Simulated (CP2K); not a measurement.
# CdHOF (SMILES [OH][Cd][F]): a first try and a second

Aim: energy and forces of CdHOF at PM3.

The results are computed with CP2K 2026.2.

2 further runs of the same task are left out: 2 set aside as unsound or not needed.

## (1) Starting point

The species is CdHOF (4 atoms), meant as a singlet with charge 0. SMILES: `[OH][Cd][F]`. The coordinates come from a PBE0-D4/def2-TZVP relaxation.

Bond lengths: O1–Cd2 1.952 Å, Cd2–F3 1.928 Å, O1–H4 0.960 Å. Angles: O1–Cd2–F3 176.2°, Cd2–O1–H4 112.1°.

## (2) The input as first written

File mol.inp:

```
&FORCE_EVAL
   METHOD Quickstep
   &DFT
      CHARGE 0
      MULTIPLICITY 1
      &QS
         METHOD PM3
         EPS_DEFAULT 1.0E-10
         &SE
            &COULOMB
               CUTOFF [angstrom] 50
               RC_RANGE [angstrom] 0
            &END COULOMB
            &EXCHANGE
               CUTOFF [angstrom] 50
               RC_RANGE [angstrom] 0
            &END EXCHANGE
         &END SE
      &END QS
      &POISSON
         PERIODIC NONE
         POISSON_SOLVER ANALYTIC
      &END POISSON
      # SCF settings
      &SCF
         SCF_GUESS ATOMIC
         EPS_SCF 1.0E-06
         MAX_SCF 80
         &DIAGONALIZATION
            ALGORITHM STANDARD
         &END DIAGONALIZATION
         &MIXING
            METHOD DIRECT_P_MIXING
            ALPHA 0.4
         &END MIXING
      &END SCF
      &PRINT
         &MOMENTS
            PERIODIC F
            REFERENCE COM
            MAX_MOMENT 1
         &END MOMENTS
         &MO ON
            ENERGIES T
            OCCUPATION_NUMBERS T
            NDIGITS 6
            &EACH
               QS_SCF 0
            &END EACH
            ADD_LAST NUMERIC
         &END MO
         &HIRSHFELD OFF
         &END HIRSHFELD
      &END PRINT
   &END DFT
   &SUBSYS
      # box in angstrom
      &CELL
         ABC [angstrom] 19.8 17.7 17.9
         PERIODIC NONE
      &END CELL
      &COORD
         O     -0.855700     0.706600    -0.796900
         Cd     0.572200    -0.196100     0.181200
         F      2.065500    -1.026500     1.074500
         H     -1.726600     0.455700    -0.479200
      &END COORD
      &TOPOLOGY
         &CENTER_COORDINATES
         &END CENTER_COORDINATES
      &END TOPOLOGY
   &END SUBSYS
   &PRINT
      &FORCES ON
      &END FORCES
   &END PRINT
&END FORCE_EVAL

&GLOBAL
   PROJECT_NAME mol
   RUNTYPE ENERGY_FORCE
   PRINT_LEVEL MEDIUM
&END GLOBAL
```

The run is started by

```console
OMP_NUM_THREADS=1 cp2k.psmp -i mol.inp > mol.out 2>&1
```

Output:

```text
Possible matches for unknown keyword

 RUNTYPE

   keyword RUN_TYPE in section %__ROOT__%GLOBAL score:  109
   enum RTP in section %__ROOT__%GLOBAL for keyword RUN_TYPE score:  106
   enum AUTO in section %__ROOT__%GLOBAL for keyword ELPA_KERNEL score:  105
   enum NONE in section %__ROOT__%GLOBAL for keyword RUN_TYPE score:  105
   enum PINT in section %__ROOT__%GLOBAL for keyword RUN_TYPE score:  105

 *******************************************************************************
 *   ___                                                                       *
 *  /   \                                                                      *
 * [ABORT]                                                                     *
 *  \___/           found an unknown keyword RUNTYPE in section GLOBAL         *
 *    |                                                                        *
 *  O/|                                                                        *
 * /| |                                                                        *
 * / \                                               input/input_parsing.F:253 *
 *******************************************************************************

 ===== Routine Calling Stack =====

            3 section_vals_parse
            2 section_vals_parse
            1 read_input
```

Run time: 1.1 s. Hardware: 1 thread of AMD EPYC 7B13 (Zen 3), shared host; peak memory 0.16 GiB.

## (3) Reading the log

The input was rejected.

The log says `Possible matches for unknown keyword`. What is wrong: the input text is malformed or holds a word that the program doesn't know.

## (4) The mended input

File calc.inp:

```
&GLOBAL
   PROJECT calc
   RUN_TYPE ENERGY_FORCE
   PRINT_LEVEL MEDIUM
&END GLOBAL
&FORCE_EVAL
   METHOD QUICKSTEP
   &DFT
      &QS
         METHOD PM3
         EPS_DEFAULT 1.0E-10
         &SE
            &COULOMB
               CUTOFF [angstrom] 50
               RC_RANGE [angstrom] 0
            &END COULOMB
            &EXCHANGE
               CUTOFF [angstrom] 50
               RC_RANGE [angstrom] 0
            &END EXCHANGE
         &END SE
      &END QS
      &POISSON
         PERIODIC NONE
         POISSON_SOLVER ANALYTIC
      &END POISSON
      &SCF
         SCF_GUESS ATOMIC
         EPS_SCF 1.0E-06
         MAX_SCF 80
         &DIAGONALIZATION
            ALGORITHM STANDARD
         &END DIAGONALIZATION
         &MIXING
            METHOD DIRECT_P_MIXING
            ALPHA 0.4
         &END MIXING
      &END SCF
      &PRINT
         &MOMENTS
            PERIODIC F
            REFERENCE COM
            MAX_MOMENT 1
         &END MOMENTS
         &MO ON
            ENERGIES T
            OCCUPATION_NUMBERS T
            NDIGITS 6
            &EACH
               QS_SCF 0
            &END EACH
            ADD_LAST NUMERIC
         &END MO
         &HIRSHFELD OFF
         &END HIRSHFELD
      &END PRINT
   &END DFT
   &SUBSYS
      &CELL
         ABC 19.8 17.7 17.9
         PERIODIC NONE
      &END CELL
      &COORD
         O     -0.855700     0.706600    -0.796900
         Cd     0.572200    -0.196100     0.181200
         F      2.065500    -1.026500     1.074500
         H     -1.726600     0.455700    -0.479200
      &END COORD
      &TOPOLOGY
         &CENTER_COORDINATES
         &END CENTER_COORDINATES
      &END TOPOLOGY
   &END SUBSYS
   &PRINT
      &FORCES ON
      &END FORCES
   &END PRINT
&END FORCE_EVAL
```

The run is started by

```console
OMP_NUM_THREADS=1 cp2k.psmp -i calc.inp > calc.out 2>&1
```

Output:

```text
CP2K| version string:                                       CP2K version 2026.2
[...]
 GLOBAL| Method name                                                        CP2K
[...]
 GLOBAL| Run type                                                   ENERGY_FORCE
[...]
                             - Atoms:                                          4
[...]
                             - Spherical basis functions:                     13
[...]
 Number of electrons:                                                         16
[...]
     1 P_Mix/Diag. 0.40E+00    0.0     0.73403800       -24.9967183591 -2.50E+01
[...]
    16 DIIS/Diag.  0.61E-07    0.0     0.00000013       -28.2953787903 -3.33E-12
  *** SCF run converged in    16 steps ***
  Core-core repulsion energy [eV]:                            418.90477778616054
  Core Hamiltonian energy [eV]:                             -1381.47805302705228
  Two-electron integral energy [eV]:                          385.23372322142120
  Electronic energy [eV]:                                   -1188.86119141634185
  Total energy [eV]:                                         -769.95641363018126
  Atomic reference energy [eV]:                               769.20281999749284
  Heat of formation [kcal/mol]:                               -17.37828338930516
[...]
 SE_DIPOLE| Moment [Debye]          1.35038963       0.66184701      -0.80367664
 SE_DIPOLE| Derivative [a.u.]       0.00000000       0.00000000       0.00000000
 ENERGY| Total FORCE_EVAL ( QS ) energy [hartree]            -28.295378790324520
 FORCES| Atomic forces [hartree/bohr]
 FORCES|   Atom     x               y               z               |f|
 FORCES|      1 -2.55525912E-02 -1.39473244E-03  2.51475466E-03   2.57138909E-02
 FORCES|      2 -3.74958017E-04  1.36483726E-03 -1.54311368E-03   2.09393746E-03
 FORCES|      3  7.77052500E-03 -5.17049561E-03  5.61712826E-03   1.08934482E-02
 FORCES|      4  1.81570242E-02  5.20039079E-03 -6.58876924E-03   2.00033366E-02
 FORCES| Sum    -7.97972799E-17 -1.38777878E-16  3.64291930E-17
 FORCES| Total atomic force                                       1.64176708E-16
[...]
```

Run time: 0.93 s. Hardware: 1 thread of AMD EPYC 7B13 (Zen 3), shared host; peak memory 0.19 GiB.

## (5) Summary of results

Level: PM3.

| quantity | value |
| --- | --- |
| total energy | -28.29538 Eh |
| dipole moment | 1.71 D |
| HOMO energy | -10.62 eV |
| heat of formation at this unrelaxed shape | -17.4 kcal/mol |
| largest force on an atom | 1.322 eV/Å |

What this shows: The largest force is 1.32 eV/Å: the shape isn't a stationary point for this species at this level.
